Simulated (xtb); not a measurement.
# CH10NPSi2 (SMILES C[SiH2]P[SiH2]N): GFN2-xTB

What is the vertical ionisation energy of CH10NPSi2 at GFN2-xTB? 

The results are computed with xtb 6.7.1.

16 further runs of the same task are left out: 16 set aside as unsound or not needed.

**1. The structure to begin with**

CH10NPSi2 has 15 atoms, charge 0, and is taken as a singlet. SMILES: `C[SiH2]P[SiH2]N`. The shape is that of a GFN2-xTB optimisation. This is one conformer, not always the lowest.

Bond lengths: C1–Si2 1.897 Å, Si2–P3 2.231 Å, P3–Si4 2.255 Å, Si4–N5 1.727 Å, C1–H6 1.085 Å, C1–H7 1.086 Å, C1–H8 1.086 Å, Si2–H9 1.467 Å, Si2–H10 1.476 Å, P3–H11 1.381 Å, Si4–H12 1.461 Å, Si4–H13 1.461 Å, N5–H14 1.008 Å, N5–H15 1.008 Å. Some angles: C1–Si2–P3 107.9°, Si2–P3–Si4 102.2°, P3–Si4–N5 117.7°, C1–Si2–H9 111.1°, C1–Si2–H10 109.1°, P3–Si2–H9 107.0°, P3–Si2–H10 114.4°, Si2–C1–H6 111.1°, Si2–C1–H7 110.7°, Si2–C1–H8 111.5°.

**2. Energy and forces at GFN2-xTB**

struc.xyz reads:

```xyz
15
start
C     -1.64065000     1.40786000     1.14107000
Si     0.03360000     1.55317000     0.26041000
P      1.36027000    -0.06359000     1.03804000
Si     0.62534000    -1.87037000    -0.09429000
N      0.56777000    -1.76930000    -1.81781000
H     -2.29707000     2.22812000     0.86954000
H     -1.50996000     1.42768000     2.21927000
H     -2.14461000     0.47896000     0.88879000
H      0.68584000     2.83050000     0.57067000
H     -0.18348000     1.51348000    -1.19855000
H      2.39987000     0.21599000     0.17245000
H     -0.74802000    -2.13905000     0.32704000
H      1.56527000    -2.95114000     0.19536000
H      1.43413000    -1.65385000    -2.32007000
H     -0.14831000    -1.20846000    -2.25191000
```

Launch:

```sh
$ xtb struc.xyz --json --grad --gfn 2 -u 0 -P 1 > struc.out 2> xtb.err
```

Output:

```text
* xtb version 6.7.1
[...]
          :  # basis functions                  48          :
[...]
          :  # electrons                        32          :
[...]
          :  Hamiltonian                  GFN2-xTB          :
[...]
          :  net charge                          0          :
          :  unpaired electrons                  0          :
[...]
   *** convergence criteria satisfied after 13 iterations ***
[...]
         ::                     SUMMARY                     ::
         :::::::::::::::::::::::::::::::::::::::::::::::::::::
         :: total energy             -16.149016672768 Eh    ::
         :: gradient norm              0.000324268213 Eh/a0 ::
         :: HOMO-LUMO gap              4.350836594878 eV    ::
         ::.................................................::
         :: SCC energy               -16.328013676341 Eh    ::
         :: -> isotropic ES            0.042486567214 Eh    ::
         :: -> anisotropic ES          0.004052373458 Eh    ::
         :: -> anisotropic XC          0.006802618948 Eh    ::
         :: -> dispersion             -0.011394127839 Eh    ::
         :: repulsion energy           0.178997003573 Eh    ::
         :: add. restraining           0.000000000000 Eh    ::
         :: total charge              -0.000000000000 e     ::
         :::::::::::::::::::::::::::::::::::::::::::::::::::::
[...]
        16        2.0000           -0.3579934              -9.7415 (HOMO)
        17                         -0.1981031              -5.3907 (LUMO)
[...]
     #   Z          covCN         q      C6AA      α(0)
     1   6 C        3.650    -0.195    24.718     7.141
     2  14 Si       3.639     0.464    98.521    19.036
     3  15 P        2.833    -0.425   180.867    24.172
     4  14 Si       3.588     0.489    98.540    19.077
     5   7 N        2.541    -0.406    30.576     8.212
     6   1 H        0.925     0.023     2.689     2.564
     7   1 H        0.925     0.034     2.528     2.486
     8   1 H        0.925     0.030     2.593     2.518
     9   1 H        0.917    -0.080     4.907     3.465
    10   1 H        0.915    -0.089     5.186     3.562
    11   1 H        0.977    -0.005     3.140     2.769
    12   1 H        0.919    -0.085     5.066     3.520
    13   1 H        0.919    -0.072     4.684     3.385
    14   1 H        0.861     0.158     1.349     1.819
[...]
molecular dipole:
                 x           y           z       tot (Debye)
 q only:       -0.438      -0.059      -0.827
   full:       -0.354       0.176      -0.818       2.309
molecular quadrupole (traceless):
[...]
          | TOTAL ENERGY              -16.149016672768 Eh   |
          | GRADIENT NORM               0.000324268213 Eh/α |
          | HOMO-LUMO GAP               4.350836594878 eV   |
           -------------------------------------------------
[...]
```

Standard error:

```text
normal termination of xtb
```

Run time: 0.042 s. Hardware: 1 thread of Intel Xeon Platinum 8488C (Sapphire Rapids), shared host.

**3. The doublet cation at the same level**

.CHRG reads:

```
1
```

.UHF reads:

```
1
```

geom.xyz reads:

```xyz
15

C     -1.64065000     1.40786000     1.14107000
Si     0.03360000     1.55317000     0.26041000
P      1.36027000    -0.06359000     1.03804000
Si     0.62534000    -1.87037000    -0.09429000
N      0.56777000    -1.76930000    -1.81781000
H     -2.29707000     2.22812000     0.86954000
H     -1.50996000     1.42768000     2.21927000
H     -2.14461000     0.47896000     0.88879000
H      0.68584000     2.83050000     0.57067000
H     -0.18348000     1.51348000    -1.19855000
H      2.39987000     0.21599000     0.17245000
H     -0.74802000    -2.13905000     0.32704000
H      1.56527000    -2.95114000     0.19536000
H      1.43413000    -1.65385000    -2.32007000
H     -0.14831000    -1.20846000    -2.25191000
```

Launch:

```sh
$ xtb geom.xyz --gfn2 --grad > out.txt 2> xtb.err
```

Output:

```text
* xtb version 6.7.1
[...]
          :  # basis functions                  48          :
[...]
          :  # electrons                        31          :
[...]
          :  Hamiltonian                  GFN2-xTB          :
[...]
          :  net charge                          1          :
          :  unpaired electrons                  1          :
[...]
   *** convergence criteria satisfied after 17 iterations ***
[...]
         ::                     SUMMARY                     ::
         :::::::::::::::::::::::::::::::::::::::::::::::::::::
         :: total energy             -15.695127007799 Eh    ::
         :: gradient norm              0.055696101094 Eh/a0 ::
         :: HOMO-LUMO gap              4.695857984518 eV    ::
         ::.................................................::
         :: SCC energy               -15.874124011372 Eh    ::
         :: -> isotropic ES            0.111663696205 Eh    ::
         :: -> anisotropic ES         -0.003479930134 Eh    ::
         :: -> anisotropic XC          0.005801839784 Eh    ::
         :: -> dispersion             -0.009941293502 Eh    ::
         :: repulsion energy           0.178997003573 Eh    ::
         :: add. restraining           0.000000000000 Eh    ::
         :: total charge               1.000000000000 e     ::
         :::::::::::::::::::::::::::::::::::::::::::::::::::::
[...]
        16        1.0010           -0.5498729             -14.9628 (HOMO)
        17                         -0.3773033             -10.2669 (LUMO)
[...]
     #   Z          covCN         q      C6AA      α(0)
     1   6 C        3.650    -0.219    25.225     7.214
     2  14 Si       3.639     0.473    98.287    19.014
     3  15 P        2.833     0.007   160.091    22.742
     4  14 Si       3.588     0.490    98.525    19.075
     5   7 N        2.541    -0.351    29.062     8.006
     6   1 H        0.925     0.078     1.997     2.210
     7   1 H        0.925     0.080     1.981     2.201
     8   1 H        0.925     0.069     2.099     2.266
     9   1 H        0.917    -0.026     3.557     2.950
    10   1 H        0.915    -0.035     3.752     3.030
    11   1 H        0.977     0.042     2.410     2.426
    12   1 H        0.919    -0.013     3.293     2.838
    13   1 H        0.919    -0.008     3.195     2.796
    14   1 H        0.861     0.207     1.073     1.622
[...]
molecular dipole:
                 x           y           z       tot (Debye)
 q only:        0.752      -0.390      -0.253
   full:        1.009      -0.184      -0.253       2.686
molecular quadrupole (traceless):
[...]
          | TOTAL ENERGY              -15.695127007799 Eh   |
          | GRADIENT NORM               0.055696101094 Eh/α |
          | HOMO-LUMO GAP               4.695857984518 eV   |
           -------------------------------------------------
[...]
```

Standard error:

```text
normal termination of xtb
```

Wall time 0.051 s (1 thread of Intel Xeon Platinum 8488C (Sapphire Rapids), shared host).

**4. Summary of results**

At GFN2-xTB:

```
                                          quantity          value
                   singlet CH10NPSi2: total energy   -16.14902 Eh
                  singlet CH10NPSi2: dipole moment         2.31 D
                    singlet CH10NPSi2: HOMO energy       -9.74 eV
                    singlet CH10NPSi2: LUMO energy       -5.39 eV
                  singlet CH10NPSi2: HOMO–LUMO gap        4.35 eV
              singlet CH10NPSi2: dispersion energy  -29.92 kJ/mol
       singlet CH10NPSi2: largest force on an atom     0.008 eV/Å
 singlet CH10NPSi2: mean polarisability (D4 model)    105.5 bohr³
                      doublet cation: total energy   -15.69513 Eh
       doublet cation: HOMO energy (partly filled)      -14.96 eV
                       doublet cation: LUMO energy      -10.27 eV
                 doublet cation: dispersion energy  -26.10 kJ/mol
          doublet cation: largest force on an atom     1.804 eV/Å
    doublet cation: mean polarisability (D4 model)    100.0 bohr³
vertical ionisation energy (to the doublet cation)      12.351 eV
```

**Reading.** Removing an electron at fixed nuclei costs 12.35 eV (1192 kJ/mol). xTB total energies overstate such differences by several eV unless an empirical shift is taken off; none is applied here. Mulliken charges (doublet cation) run from -0.35 on N5 to +0.49 on Si4.
